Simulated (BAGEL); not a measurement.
**RI-MP2/cc-pVDZ (density fitting with qzvpp-jkfit) run of C2HAlCl2 (AlCl2(CCH))**

What is the energy change on altering one bond length of C2HAlCl2 (AlCl2(CCH)) at RI-MP2/cc-pVDZ (density fitting with qzvpp-jkfit)? 

Program for the calculation: BAGEL 1.2.2.

1 further run of the same task is left out (set aside as unsound or not needed).

## Step 1: Starting point

C2HAlCl2 has 6 atoms, charge 0, and is taken as a singlet. SMILES: `C#[C][Al]([Cl])[Cl]`. Geometry: a GFN2-xTB relaxation, a rough one for these elements and not checked as a minimum.

Bond lengths: Al1–Cl2 2.026 Å, Al1–Cl3 2.027 Å, Al1–C4 1.938 Å, C4–C5 1.209 Å, C5–H6 1.055 Å. Angles: Cl2–Al1–Cl3 122.0°, Cl2–Al1–C4 119.0°, Cl3–Al1–C4 118.9°, Al1–C4–C5 179.9°, C4–C5–H6 179.9°.

## Step 2: A single-point energy at RI-MP2/cc-pVDZ (density fitting with qzvpp-jkfit)

The input, input.json:

```json
{ "bagel": [

{
  "title": "molecule",
  "basis": "cc-pvdz.json",
  "df_basis": "qzvpp-jkfit",
  "angstrom": true,
  "geometry": [
    { "atom": "Al", "xyz": [       0.607070,       1.058280,       0.009680 ] },
    { "atom": "Cl", "xyz": [       2.632720,       1.030540,       0.052430 ] },
    { "atom": "Cl", "xyz": [      -0.444300,       2.791600,      -0.020450 ] },
    { "atom": "C", "xyz": [      -0.356700,      -0.622610,      -0.003850 ] },
    { "atom": "C", "xyz": [      -0.957480,      -1.671150,      -0.013890 ] },
    { "atom": "H", "xyz": [      -1.481300,      -2.586660,      -0.023920 ] }
  ]
},

{ "title": "hf", "charge": 0 },

{ "title": "mp2", "charge": 0, "ncore": 17 }

]}
```

The basis set cc-pVDZ is read from a file made from the Basis Set Exchange's data (not shown).

The run is started by

```console
$ BAGEL_NUM_THREADS=1 BAGEL input.json > input.out
```

The program printed:

```text
* using 1 threads per process

  ===============================================================
  ===============================================================

  *** Geometry ***

  { "atom" : "Al", "xyz" : [      1.147196,      1.999859,      0.018293 ] },
  { "atom" : "Cl", "xyz" : [      4.975120,      1.947438,      0.099078 ] },
  { "atom" : "Cl", "xyz" : [     -0.839605,      5.275359,     -0.038645 ] },
  { "atom" : "C", "xyz" : [     -0.674065,     -1.176562,     -0.007275 ] },
  { "atom" : "C", "xyz" : [     -1.809375,     -3.158016,     -0.026248 ] },
  { "atom" : "H", "xyz" : [     -2.799251,     -4.888079,     -0.045202 ] },

  Number of auxiliary basis functions:      552

  Since a DF basis is specified, we compute 2- and 3-index integrals:
    o Being stored without compression. Storage requirement is 0.033 GB

  Number of basis functions:       87
  Number of electrons      :       60

    * METHOD: MOLECULE                             0.28

  *** RHF ***

  === Nuclear Repulsion ===
   273.6737246032

      * DIIS with orbital gradients will be used.

  === RHF iteration (cc-pvdz.json) ===
      0      -1237.23589544          0.01080065           0.12
      1      -1237.33421170          0.00436900           0.11
      2      -1237.34695463          0.00110971           0.11
      3      -1237.34778967          0.00049847           0.11
      4      -1237.34792990          0.00007754           0.11
      5      -1237.34793615          0.00003438           0.11
      6      -1237.34793801          0.00002000           0.12
      7      -1237.34793898          0.00000690           0.11
      8      -1237.34793910          0.00000200           0.11
      9      -1237.34793911          0.00000073           0.11
     10      -1237.34793911          0.00000021           0.11
     11      -1237.34793911          0.00000009           0.11
     12      -1237.34793911          0.00000002           0.11
     13      -1237.34793911          0.00000001           0.11
    * SCF iteration converged.

    * Permanent dipole moment:
           (    0.274168,     0.486849,     0.004468) a.u.

    * METHOD: HF                                   1.82

  *** RHF ***

  === Nuclear Repulsion ===
   273.6737246032

      * DIIS with orbital gradients will be used.

  === RHF iteration (cc-pvdz.json) ===
      0      -1237.34793911          0.00000001           0.11
    * SCF iteration converged.

    * Permanent dipole moment:
           (    0.274168,     0.486849,     0.004468) a.u.

  === DF-MP2 calculation ===

    * freezing 17 orbitals
    * 3-index integral transformation done
    * assembly done

      MP2 correlation energy:   -0.5642486952      0.05

      MP2 total energy:       -1237.9121878058

    * METHOD: MP2                                  0.29

  ===============================================================
```

It took 2.5 s on 1 thread of Arm Neoverse V2, shared host; peak memory 0.14 GiB.

## Step 3: The distorted shape

The input, input.json:

```json
{ "bagel": [

{
  "title": "molecule",
  "basis": "cc-pvdz.json",
  "df_basis": "qzvpp-jkfit",
  "angstrom": true,
  "geometry": [
    { "atom": "Al", "xyz": [    0.697199,    1.215582,    0.011186 ] },
    { "atom": "Cl", "xyz": [    2.722849,    1.187842,    0.053936 ] },
    { "atom": "Cl", "xyz": [   -0.354171,    2.948902,   -0.018944 ] },
    { "atom": "C", "xyz": [   -0.266571,   -0.465308,   -0.002344 ] },
    { "atom": "C", "xyz": [   -0.957480,   -1.671150,   -0.013890 ] },
    { "atom": "H", "xyz": [   -1.481300,   -2.586660,   -0.023920 ] }
  ]
},
{
  "title": "hf"
},
{
  "title": "mp2",
  "ncore": 17
}

]}
```

The basis set cc-pVDZ is read from a file made from the Basis Set Exchange's data (not shown).

The run is started by

```console
$ BAGEL_NUM_THREADS=1 BAGEL input.json > input.out
```

The program printed:

```text
* using 1 threads per process

  ===============================================================
  ===============================================================

  *** Geometry ***

  { "atom" : "Al", "xyz" : [      1.317515,      2.297117,      0.021138 ] },
  { "atom" : "Cl", "xyz" : [      5.145439,      2.244696,      0.101924 ] },
  { "atom" : "Cl", "xyz" : [     -0.669286,      5.572617,     -0.035799 ] },
  { "atom" : "C", "xyz" : [     -0.503746,     -0.879305,     -0.004430 ] },
  { "atom" : "C", "xyz" : [     -1.809375,     -3.158016,     -0.026248 ] },
  { "atom" : "H", "xyz" : [     -2.799251,     -4.888079,     -0.045202 ] },

  Number of auxiliary basis functions:      552

  Since a DF basis is specified, we compute 2- and 3-index integrals:
    o Being stored without compression. Storage requirement is 0.033 GB

  Number of basis functions:       87
  Number of electrons      :       60

    * METHOD: MOLECULE                             0.28

  *** RHF ***

  === Nuclear Repulsion ===
   269.7690962655

      * DIIS with orbital gradients will be used.

  === RHF iteration (cc-pvdz.json) ===
      0      -1237.19336895          0.00896754           0.12
      1      -1237.28092774          0.00388191           0.12
      2      -1237.29189523          0.00131813           0.12
      3      -1237.29286785          0.00087997           0.12
      4      -1237.29331461          0.00011453           0.12
      5      -1237.29333435          0.00007522           0.12
      6      -1237.29334828          0.00005421           0.11
      7      -1237.29336298          0.00001840           0.11
      8      -1237.29336443          0.00000459           0.12
      9      -1237.29336448          0.00000165           0.12
     10      -1237.29336448          0.00000060           0.12
     11      -1237.29336448          0.00000035           0.12
     12      -1237.29336448          0.00000006           0.12
     13      -1237.29336448          0.00000003           0.12
     14      -1237.29336448          0.00000002           0.12
     15      -1237.29336449          0.00000001           0.12
    * SCF iteration converged.

    * Permanent dipole moment:
           (    0.287049,     0.509252,     0.004702) a.u.

    * METHOD: HF                                   2.09

  *** RHF ***

  === Nuclear Repulsion ===
   269.7690962655

      * DIIS with orbital gradients will be used.

  === RHF iteration (cc-pvdz.json) ===
      0      -1237.29336448          0.00000001           0.11
    * SCF iteration converged.

    * Permanent dipole moment:
           (    0.287049,     0.509252,     0.004702) a.u.

  === DF-MP2 calculation ===

    * freezing 17 orbitals
    * 3-index integral transformation done
    * assembly done

      MP2 correlation energy:   -0.5945693454      0.05

      MP2 total energy:       -1237.8879338303

    * METHOD: MP2                                  0.29

  ===============================================================
```

Wall time 2.8 s (1 thread of Arm Neoverse V2, shared host); peak memory 0.14 GiB.

## Step 4: Results

Level: RI-MP2/cc-pVDZ (density fitting with qzvpp-jkfit), 17 core orbitals frozen.

| quantity | value |
| --- | --- |
| first shape: total energy | -1237.91219 Eh |
| first shape: correlation energy (17 core orbitals frozen) | -564.2 mEh |
| distorted shape: total energy | -1237.88793 Eh |
| distorted shape: correlation energy (17 core orbitals frozen) | -594.6 mEh |
| energy change with the C4–C5 bond stretched from 1.209 to 1.390 Å | 0.660 eV |

What this shows: With the C4–C5 bond stretched from 1.209 to 1.390 Å the energy rises by 0.66 eV (63.7 kJ/mol). The first shape isn't relaxed at this level, so the change isn't measured from a minimum.
